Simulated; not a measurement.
# CsC2: from a guess to a relaxed structure, part 2 of 3

The task: take a trial cell of CsC2 to zero force and stress.

DFT PBE, scalar-relativistic, plane waves, PAW. The steps go on from the part before.

**5. Relaxation on the finer mesh**

The end of the coarse run is made exact in the group found at a tolerance of 0.06 Å and reduced to its primitive cell.

File input.yaml:

```yaml
crystal:
  lattice:
    - [7.1133371654, 0.0, 0.0]
    - [0.0, 7.1133371654, 0.0]
    - [0.0, 0.0, 7.1133371654]
  atoms:
    - { symbol: Cs, position: [0.0, 0.0, 0.0] }
    - { symbol: Cs, position: [0.5, 0.5, 0.5] }
    - { symbol: C, position: [0.25, 0.25, 0.25], spin: 2.19 }
    - { symbol: C, position: [0.25, 0.75, 0.75], spin: 2.19 }
    - { symbol: C, position: [0.75, 0.75, 0.25], spin: 2.19 }
    - { symbol: C, position: [0.75, 0.25, 0.75], spin: 2.19 }
basis:
  ecutwfc: 420
kpoints:
  mp_grid: { grid: [6, 6, 6] }
hamiltonian:
  xc: pbe
scf:
  occupations: { method: gaussian, width: 0.1 }
output:
  forces: true
  stress: true
  eigenvalues: true
  populations: true
  write_density: true
  write_potential: true
  elf: true
  volumetric_format: npy
magnetization:
  spin_polarized: true
relax:
  adjacent_minimum: "off"
  f_tol: 0.01
  max_steps: 80
  cell: { stress_tol: 0.05 }
```

Command:

```console
dft run input.yaml --threads 1 --pin off --max-ram 2560MiB --backend cpu --events-out ev --progress --plain --runs-dir out
```

Log:

```text
Warning: RAYON_NUM_THREADS=1 ignored (pool sized by the plan → 1); use --threads N
Engine: dft, aarch64-unknown-linux-gnu
Pseudopotentials: kind: paw
Pseudopotential: Cs, paw, valence charge 9, recommended cutoff 420 eV (normal), Cs.paw
Pseudopotential: C, paw, valence charge 4, recommended cutoff 420 eV (normal), C.paw
Functional definition: PBE
  parameter kappa = 0.804
  parameter beta = 0.06672455060314922
  exchange = pbe_x(kappa = kappa, mu = beta*pi^2/3)
  correlation = pbe_c(beta = beta)
Crystal: 6 atoms, lattice volume = 359.932 Å³
Basis set: ecut = 420 eV, 7075 PW (Γ), exchange–correlation on 96×96×96 points (8 copies of the dense FFT grid, shifted against one another)
Bands: 28, of which v1, the nominal top of the filled ones, is band 17 counted from 1 (16 counted from 0)
Symmetry: 48 space group operations
Space group: Pn-3m (ITA 224), of the structure as read, at distance tolerance 7.1e-5 Å
Magnetic group: BNS 224.110 (UNI 1612), of the structure as read, at distance tolerance 7.1e-5 Å
k-points: 20 of 216
Non-local potential: Cs, projectors of the file, l = 0: 3, l = 1: 2, l = 2: 2, l = 3: 2
Non-local potential: C, projectors of the file, l = 0: 2, l = 1: 2, l = 2: 1
PAW form: soft (Blöchl's): semilocal exchange-correlation on the pseudo side does not see the compensation charge
PAW one-centre angular grid: Cs, 194 points (default); XC on 64 Gauss nodes
PAW one-centre angular grid: C, 110 points (default); XC on 64 Gauss nodes
Initial density: superposition of atomic densities (chi_scale 0.1, normalization cell, long waves kept (reshape's long-wave potential 0.00 eV rms))
Starting moments: Σ|m| = 8.76 μB on 4 of 6 sites
Initial wavefunctions: pseudopotential atomic-orbital guess
Functional: x = pbe(κ = 0.804, μ = 0.2195149727645171), c = pbe(β = 0.06672455060314922)
SCF iter   1: F=—  HF=-12321.247573 eV  |F-HF|=—  |Δ(HF+E_count)|=         —  Δρ=1.20e-2 (↑1.20e-2 ↓6.19e-3)  dr2=1.47e0  dr2_m=1.46e-1  M=10.000 μB ∫|m|=10.000 μB  β_m=1.00  ethr=3.10e-3  ⟨swp⟩=9.3  Hψ=6352  notcnv=0
preconditioner: auto → Kerker (q_TF=auto, 1.841 Å⁻¹)  [metal: Δε(μ)=0.006 eV  Ē_g=8.599 eV  σ=0.100 eV  W_gap=0.03  n_scr=32 (ndim 8)  ℏωp=10.7 eV  f_vac=0.009  D(μ)=20.66/eV (n_scr^D=202)]
spin=Collinear: Kerker preconditioning applied to the charge; magnetization (m = ρ↑ − ρ↓) channel mixes plain (no charge-response kernel on spin).
SCF iter   2: F=—  HF=-12321.080197 eV  |F-HF|=—  |Δ(HF+E_count)|=   1.67e-1  Δρ=6.69e-3 (↑6.69e-3 ↓4.36e-3)  dr2=1.04e0  dr2_m=1.14e-2  M=10.000 μB ∫|m|=10.001 μB  β_m=1.00  ethr=3.10e-3  ⟨swp⟩=1.6  Hψ=1684  notcnv=0  defer=79
SCF iter   3: F=—  HF=-12320.719554 eV  |F-HF|=—  |Δ(HF+E_count)|=   3.61e-1  Δρ=4.70e-3 (↑4.70e-3 ↓2.61e-3)  dr2=1.49e-1  dr2_m=7.89e-3  M=10.000 μB ∫|m|=10.000 μB  β_m=1.00  ethr=3.06e-3  ⟨swp⟩=3.0  Hψ=2214  notcnv=0  defer=79
SCF iter   4: F=—  HF=-12320.778507 eV  |F-HF|=—  |Δ(HF+E_count)|=   5.90e-2  Δρ=2.24e-3 (↑2.24e-3 ↓1.62e-3)  dr2=9.26e-2  dr2_m=8.99e-4  M=10.000 μB ∫|m|=10.000 μB  β_m=1.00  ethr=4.40e-4  ⟨swp⟩=2.5  Hψ=1956  notcnv=0  defer=79
SCF iter   5: F=—  HF=-12320.833619 eV  |F-HF|=—  |Δ(HF+E_count)|=   5.51e-2  Δρ=9.43e-4 (↑9.43e-4 ↓6.68e-4)  dr2=6.04e-3  dr2_m=4.30e-4  M=10.000 μB ∫|m|=10.000 μB  β_m=1.00  ethr=2.72e-4  ⟨swp⟩=3.0  Hψ=2082  notcnv=0  defer=79
SCF iter   6: F=—  HF=-12320.854402 eV  |F-HF|=—  |Δ(HF+E_count)|=   2.08e-2  Δρ=6.17e-4 (↑6.17e-4 ↓5.34e-4)  dr2=3.34e-3  dr2_m=9.85e-5  M=10.000 μB ∫|m|=10.000 μB  β_m=1.00  ethr=1.78e-5  ⟨swp⟩=2.2  Hψ=1505  notcnv=0  defer=79
SCF iter   7: F=—  HF=-12320.868937 eV  |F-HF|=—  |Δ(HF+E_count)|=   1.45e-2  Δρ=3.01e-4 (↑3.01e-4 ↓1.80e-4)  dr2=5.32e-4  dr2_m=4.98e-5  M=10.000 μB ∫|m|=10.000 μB  β_m=1.00  ethr=9.83e-6  ⟨swp⟩=2.0  Hψ=2002  notcnv=0  defer=79
SCF iter   8: F=—  HF=-12320.871710 eV  |F-HF|=—  |Δ(HF+E_count)|=   2.77e-3  Δρ=2.80e-4 (↑2.80e-4 ↓8.38e-5)  dr2=4.61e-4  dr2_m=5.46e-5  M=10.000 μB ∫|m|=10.000 μB  β_m=0.30  ethr=1.56e-6  ⟨swp⟩=2.8  Hψ=1817  notcnv=0  defer=79
Mixer restart at iter 8: flushing history
spin-set hold released at iteration 8 (site moments contracting): the magnetisation degrees of freedom join the quasi-Newton model from the next iteration; the mixer history was flushed
SCF iter   9: F=—  HF=-12320.872717 eV  |F-HF|=—  |Δ(HF+E_count)|=   1.01e-3  Δρ=2.02e-4 (↑2.02e-4 ↓6.61e-5)  dr2=2.62e-4  dr2_m=2.81e-5  M=10.000 μB ∫|m|=10.000 μB  β_m=0.65  ethr=1.35e-6  ⟨swp⟩=1.5  Hψ=1402  notcnv=0  defer=79
SCF iter  10: F=—  HF=-12320.873761 eV  |F-HF|=—  |Δ(HF+E_count)|=   1.04e-3  Δρ=3.76e-5 (↑3.76e-5 ↓2.28e-5)  dr2=1.29e-5  dr2_m=1.21e-6  M=10.000 μB ∫|m|=10.000 μB  β_m=0.82  ethr=7.71e-7  ⟨swp⟩=2.0  Hψ=1722  notcnv=0  defer=79
SCF iter  11: F=—  HF=-12320.873896 eV  |F-HF|=—  |Δ(HF+E_count)|=   1.35e-4  Δρ=1.10e-5 (↑1.10e-5 ↓5.50e-6)  dr2=9.30e-7  dr2_m=8.83e-8  M=10.000 μB ∫|m|=10.000 μB  β_m=0.91  ethr=3.79e-8  ⟨swp⟩=2.0  Hψ=1757  notcnv=0  defer=79
SCF iter  12: F=—  HF=-12320.873900 eV  |F-HF|=—  |Δ(HF+E_count)|=   4.51e-6  Δρ=6.16e-6 (↑6.16e-6 ↓1.72e-6)  dr2=1.60e-7  dr2_m=2.90e-8  M=10.000 μB ∫|m|=10.000 μB  β_m=0.96  ethr=2.73e-9  ⟨swp⟩=2.0  Hψ=1710  notcnv=0  defer=79
SCF iter  13: F=-12320.873901 eV  HF=-12320.873901 eV  |F-HF|=6.25e-8  |Δ(HF+E_count)|=   1.05e-6  Δρ=1.35e-6 (↑1.35e-6 ↓6.28e-7)  dr2=1.77e-8  dr2_m=1.37e-9  M=10.000 μB ∫|m|=10.000 μB  ethr=2.94e-10  ⟨swp⟩=15.4  Hψ=8983  notcnv=0
SCF 1 converged in 13 iterations: F = -12320.873901 eV  dr2 = 1.77e-8
relax step   1: F+E_penalty+E_count = -12320.87390137 eV  Δ(F+E_penalty+E_count) = +0.000e0 eV  max|allowed force component| = 2.711e-20 eV/Å  Δτ_max = 0.0000 Å  P = +0.278 GPa  Ω = 359.932 Å³  (13 SCF iters, dr2 threshold 1.00e-7 eV, accepted)
[... 14 lines left out ...]
relax step   2: F+E_penalty+E_count = -12320.88372701 eV  Δ(F+E_penalty+E_count) = -9.826e-3 eV  max|allowed force component| = 3.614e-19 eV/Å  Δτ_max = 0.0000 Å  P = +0.202 GPa  Ω = 368.197 Å³  energy of the carried Pulay correction = -2.567e-3 eV  (6 SCF iters, dr2 threshold 1.93e-7 eV, accepted)
[... 15 lines left out ...]
relax step   3: F+E_penalty+E_count = -12320.89051051 eV  Δ(F+E_penalty+E_count) = -6.783e-3 eV  max|allowed force component| = 2.711e-19 eV/Å  Δτ_max = 0.0000 Å  P = -0.015 GPa  Ω = 392.289 Å³  energy of the carried Pulay correction = -9.728e-3 eV  (8 SCF iters, dr2 threshold 1.02e-7 eV, accepted)
[... 11 lines left out ...]
relax step   4: F+E_penalty+E_count = -12320.90497628 eV  Δ(F+E_penalty+E_count) = -1.447e-2 eV  max|allowed force component| = 2.522e-19 eV/Å  Δτ_max = 0.0000 Å  P = +0.034 GPa  Ω = 392.289 Å³  stress off target by 3.44e-2 GPa  SCF on the basis re-selected at this cell (its energy is not comparable with the rows above)  (6 SCF iters)
basis re-selected at this cell: Δ(F+E_penalty+E_count) = -1.447e-2 eV, ΔP = +0.050 GPa vs the last step (what re-selecting the basis moved, of the pressure what is left beyond the Pulay correction that the steps carried, after the strain that the cell walked since its last selection, with what the two solves' SCF thresholds leave and, on support functions, any second-order correction that the steps lacked; it is no measure of the basis error at this ecutwfc). The dense FFT grid was sized anew with the basis: this SCF ran on 50×50×50 points, the steps before it on 48×48×48, so part of this shift can come from that change (see relax.cell in the input reference). This SCF's stress stands 3.44e-2 GPa from its target on what of the cell is left free (relax.cell.stress_tol is 5.00e-2 GPa) and its largest allowed force component is 2.52e-19 eV/Å (relax.f_tol is 1.00e-2 eV/Å): within both
WARN: The input density's exchange-correlation potential varies sharply where the density is thin. Do not read a vacuum level from v_tot or v_xc, or from such a field of the output density. On a cell that repeats whose density bears no net charge and no dipole along the vacuum's axis use v_es (v_loc + v_h of the components); under efield.dipole_correction with no amplitude use v_es + v_field, which holds any external_charges[].barrier, or the levels of the report's work_function block, which leave it out; under a non-zero efield.amplitude the vacuum is tilted and has no level; on a cell that repeats and bears such a dipole with no correction it is tilted too, and efield.dipole_correction with no amplitude gives each side of its ramp a level where efield: is served; in a cell that repeats whose density bears a net charge (total_charge, or a fill off its count) it is curved and has none; of a slab under crystal.periodic whose density bears no net charge use v_es, which has a level on each side, short of where the two are joined; of another it falls or rises all the way out and has none; of a slab beside external_charges read slab_vacuum_level instead, which it has where they leave it neutral. The grid or the basis barely resolves most such structure, and the values can differ between equally converged runs; as a rule a tighter scf.convergence.dr2_threshold does not remove it. Where the density itself ripples (under the LDA too) a higher basis.ecutwfc lessens it. The files hold the spikes' plane waves up to the density's cutoff. Files: v_tot and the like, and their columns of v_z.tsv (output.write_potential); v_xc and the like, and their columns of v_comp_z.tsv (output.write_potential_components); where files of the output density stand in their place, no point of their own thin density is over the threshold below, and this is of outcome.potential() and, of a run that writes arrays (npy), the arrays of these names. Measured: with its Gaussian average of σ = 0.25 Å subtracted twice, the exchange-correlation potential is over 0.1 eV at 992 of the grid points where the equally averaged density (valence and model cores) is under 1e-3 e/Å³, and 3.47 eV at the most among them, at an averaged density of 7.8e-4 e/Å³. See output.write_potential in the manual, Limitations
SCF converged after 6 iterations
Magnetization: 10.0000 μB (22.0000 up, 12.0000 down)
Absolute magnetization: 10.0001 μB (∫|ρ↑−ρ↓|, with the PAW one-centre terms)
Spin contamination: 0.0103 ħ² per cell (⟨S²⟩ above its minimum at these occupations)
Per-site moments (μB) at R_I (Å): [(0.08902606289969973, 1.3075555304600326), (0.08902606289970004, 1.3075555304600324), (2.026996100936241, 1.3075555304600326), (2.026996100936243, 1.3075555304600324), (2.0269961009362416, 1.3075555304600324), (2.0269961009362407, 1.3075555304600324)]
Free energy (F): -12320.904976 eV
Harris-Foulkes:  -12320.904976 eV  (|F-HF|=9.82e-11)
Internal energy: -12320.792476 eV  (E = F + TS)
E sigma→0 (E₀):  -12320.848726 eV
Entropy (-TS):   -0.112500 eV (-18.750 meV/atom)
Fermi energy:    -1.514796 eV
--- Per-component energies (eV) ---
  E_band       = -284.617751
  E_kinetic    = 594.586893
  E_local      = -1594.353046  (includes V_loc(G=0)·N_el)
  E_nonlocal   = 176.194005
  E_hartree    = 535.049419
  E_xc         = -525.825549
  E_vxc        = -469.997905  (∫ρ·V_xc dr)
  E_paw        = -10524.426243  (= ΣΔE_a)
  E_vpaw       = -61.146594  (= ΣTr[D̂ρ^β])
  E_aug_tail   = 0.000007  (compensation charges beyond the density's cutoff)
  E_ewald      = -982.017964
  E_smearing   = -0.112500  (= −TS)
  E_closure    = 0.000000  (closes the sum)
  Σ components = -12320.904976   (vs F -12320.904976, Δ=0.00e0)
--- Forces (eV/Å), atoms counted from 1 ---
  atom   1  Cs     0.00000000     0.00000000     0.00000000
  atom   2  Cs    -0.00000000    -0.00000000    -0.00000000
  atom   3  C     -0.00000000    -0.00000000    -0.00000000
  atom   4  C     -0.00000000    -0.00000000     0.00000000
  atom   5  C      0.00000000     0.00000000    -0.00000000
  atom   6  C      0.00000000     0.00000000    -0.00000000
  max |Σ_I F_I| component: 4.52e-21 eV/Å
--- Stress (GPa, compression-positive) ---
        0.034436      -0.000000      -0.000000
       -0.000000       0.034436      -0.000000
       -0.000000      -0.000000       0.034436
  P = ⅓ Tr σ = 0.0344 GPa (0.344 kbar)
--- Band table (eV; the first three rows and the last of 40) ---
  k-point 0 ↑: bands = ["-22.3277", "-22.3251", "-10.4797", "-10.4797", "-10.4797", "-10.1245", "-9.2520", "-9.2520", "-9.2520", "-8.7016", "-8.7016", "-8.7016", "-2.0694", "-1.9210", "-1.9210", "-1.7771", "-1.7771", "-1.7771", "-1.5838", "-1.5838", "-1.5838", "-1.4092", "-1.4092", "-1.4092", "2.0934", "3.8307", "3.8307", "3.8307"]
[... 3 lines left out ...]
--- Relaxed structure (3 steps of the walk, 3 accepted, 1 SCFs on fresh bases) ---
  F+E_penalty+E_count = -12320.90497628 eV   max|allowed force component| = 2.522e-19 eV/Å   (the final SCF, on the basis selected at the relaxed cell)
  cell:  # Å, volume = 392.2895 Å³
    - [7.320412484765901, -1.7955284377360166e-33, 1.733336949948512e-33]
    - [6.43982825154482e-34, 7.320412484765901, 6.419766481290786e-35]
    - [2.5679065925163143e-34, 0.0, 7.320412484765901]
  atoms:
    - { symbol: Cs, position: [-2.318344739343473e-34, 8.371748009394698e-35, -2.425461076467729e-35] }
    - { symbol: Cs, position: [0.5, 0.5, 0.5] }
    - { symbol: C, position: [0.25, 0.25, 0.25] }
    - { symbol: C, position: [0.25, 0.7499999999999999, 0.7499999999999999] }
    - { symbol: C, position: [0.7499999999999999, 0.7499999999999999, 0.25] }
    - { symbol: C, position: [0.7499999999999999, 0.25, 0.7499999999999999] }
--- Löwdin populations: 6 sites ---
  site symbol       q [e]    m [muB]
     0     Cs      8.1200     0.0547
     1     Cs      8.1200     0.0547
     2      C      4.4085     2.4503
     3      C      4.4085     2.4503
     4      C      4.4085     2.4503
     5      C      4.4085     2.4503
  spilling = 0.003702 (of n_electrons = 34.000000)
```

Wall time 4.3 min (1 thread of Arm Neoverse N1, shared host); peak memory 0.74 GiB.

Step by step:

```csv
step,energy from step 1 (eV/cell),largest force component (eV/Å),pressure (GPa),volume (Å³)
1,0.0000,0.0000,0.28,359.93
2,-0.0098,0.0000,0.20,368.20
3,-0.0166,0.0000,-0.02,392.29
4,-0.0311,0.0000,0.03,392.29
```

Step 1 is the start. Step 4 repeats the geometry before it on a plane-wave basis chosen anew for that cell, so its energy need not be comparable with the rows above.

|  | before | after | change |
| --- | --- | --- | --- |
| a (Å) | 7.113 | 7.320 | +2.9 % |
| b (Å) | 7.113 | 7.320 | +2.9 % |
| c (Å) | 7.113 | 7.320 | +2.9 % |
| volume (Å³/atom) | 59.99 | 65.38 | +9.0 % |
| shortest distance (Å) | 3.080 | 3.170 | +2.9 % |
| space group (0.01 Å) | Pn-3m | Pn-3m | same |

The run keeps the 48 symmetry operations of the start, so it could not have lowered the symmetry.

Site by site:

```
atom  moment in the atom's sphere (μB)  Löwdin electrons
 Cs1                              0.09              8.12
 Cs2                              0.09              8.12
  C3                              2.03              4.41
  C4                              2.03              4.41
  C5                              2.03              4.41
  C6                              2.03              4.41
```

Density in a lattice plane of the grid's cell (edges 7.32 and 7.32 Å, at 0.250 of the third edge), which holds C.

Ten even steps from ' ' (0.00 e/Å³) to '@' (1.52 e/Å³):
```
                                                
                                  ......        
                                ..--==--::..    
                              ..==##@@%%==..    
                              ::**@@@@@@**::    
                              ..==%%@@%%==..    
                              ..::--==--..      
                                  ......        
                                                
                                                
                                                
          ......                                
        ..--==--::..                            
      ..==%%@@%%==..                            
      ::**@@@@@@**::                            
      ..==%%@@##==..                            
      ..::--==--..                              
          ......                                
                                                
                                                
```
Columns run along the first of these edges and rows up along the second, over one cell in 24 and 20 even steps from the bottom left corner. Atoms in the plane (fractional): C at (0.25, 0.25), C at (0.75, 0.75).

ELF in the same plane.

Ten even steps from ' ' (0.00) to '@' (0.90):
```
....                        ::==++****==::      
                          ::++**%%%%@@%%##--..  
                        ::==**%%@@@@@@@@@@%%==..
                        ::++%%@@@@%%##%%@@@@##--
..                      ::++%%@@@@++..++@@@@%%++
::                        --##@@@@@@##%%@@@@%%++
::                        ..==%%@@@@@@@@@@%%##==
                            ..--##%%@@%%%%**++::
                      ....      ::==****++==::  
      ..::::::..      ......      ..::::::..    
    ::==++****==::      ....                    
  ::++**%%%%@@%%##--..                          
::==##%%@@@@@@@@@@%%==..                        
::++%%@@@@%%##@@@@@@##--                        
..++%%@@@@++..++@@@@%%++::                      
  --##@@@@%%##%%@@@@%%++::                      
  ..==%%@@@@@@@@@@%%**==::                      
    ..--##%%@@%%%%**++::                        
..      ::==****++==::                        ..
....        ..::::..          ..::::..        ..
```
Columns run along the first of these edges and rows up along the second, over one cell in 24 and 20 even steps from the bottom left corner. Atoms in the plane (fractional): C at (0.25, 0.25), C at (0.75, 0.75).

Both are smooth fields of the valence electrons: close to the nuclei they are not physical.

Spin density (up less down) in a lattice plane of the grid's cell (edges 7.32 and 7.32 Å, at 0.250 of the third edge), which holds C.

Values in e/Å³, 12 rows by 12 columns:
```
0.00 0.00 0.00 0.00 0.00 0.00 0.00 0.01 0.04 0.07 0.05 0.02
0.01 0.00 0.00 0.00 0.00 0.00 0.01 0.04 0.20 0.47 0.23 0.05
0.01 0.00 0.00 0.00 0.00 0.00 0.01 0.07 0.47 1.10 0.47 0.07
0.01 0.00 0.00 0.00 0.00 0.00 0.01 0.05 0.24 0.47 0.20 0.04
0.00 0.00 0.00 0.00 0.00 0.00 0.00 0.02 0.05 0.07 0.04 0.01
0.00 0.00 0.01 0.01 0.01 0.00 0.00 0.00 0.01 0.01 0.01 0.00
0.00 0.01 0.04 0.07 0.05 0.02 0.00 0.00 0.00 0.00 0.00 0.00
0.01 0.04 0.20 0.47 0.24 0.05 0.01 0.00 0.00 0.00 0.00 0.00
0.01 0.07 0.47 1.10 0.47 0.07 0.01 0.00 0.00 0.00 0.00 0.00
0.01 0.05 0.23 0.47 0.20 0.04 0.01 0.00 0.00 0.00 0.00 0.00
0.00 0.02 0.05 0.07 0.04 0.01 0.00 0.00 0.00 0.00 0.00 0.00
0.00 0.00 0.01 0.01 0.01 0.00 0.00 0.00 0.01 0.01 0.01 0.00
```
Columns run along the first of these edges and rows up along the second, over one cell in 12 and 12 even steps from the bottom left corner. Atoms in the plane (fractional): C at (0.25, 0.25), C at (0.75, 0.75).

The highest ELF values outside the cores: 0.92 in the shell around C, 0.8 Å from C.

(Continued in part 3 of 3.)
